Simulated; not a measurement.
# SnP (110): surface energy and levels

Method: DFT PBE, scalar-relativistic, plane waves, PAW.

### 1 The structure to begin with

Symmetry: I4mm, No. 107, tetragonal system. Conventional cell: a = 3.866 Å, b = 3.866 Å, c = 6.104 Å, α = 90.00°, β = 90.00°, γ = 90.00°. Sn (site symmetry 4mm) is surrounded by 5 P at 2.64 to 2.77 Å. Around P (site symmetry 4mm) lie 5 Sn at 2.64 to 2.77 Å.

As a file:

```
Sn P
1.0
    -1.93289    1.93289    3.05221
     1.93289   -1.93289    3.05221
     1.93289    1.93289   -3.05221
Sn P
1 1
Direct
  0.99817 0.99817 0.00000
  0.42983 0.42983 0.00000
```

This cell was relaxed beforehand with the same method: volume 22.81 Å³/atom, gap on the mesh none (metal).

### 2 Bulk reference on the slab's mesh

input.yaml

```yaml
crystal:
  lattice:
    - [4.0973378973, 0.0, 0.0]
    - [0.4500122265, 4.0725504099, 0.0]
    - [1.8236628354, -2.0362752049, 2.7335257174]
  atoms:
    - { symbol: Sn, position: [0.0018337718, 0.0018337718, 0.0] }
    - { symbol: P, position: [0.5701662282, 0.5701662282, 0.0] }
basis:
  ecutwfc: 420
kpoints:
  mp_grid: { grid: [9, 9, 13] }
hamiltonian:
  xc: pbe
scf:
  occupations: { method: gaussian, width: 0.1 }
output:
  forces: true
  stress: true
  eigenvalues: true
```

What time and memory should one allow on 1 thread of an Arm CPU, shared host?

About 14 s, with a peak of 0.49 GiB.
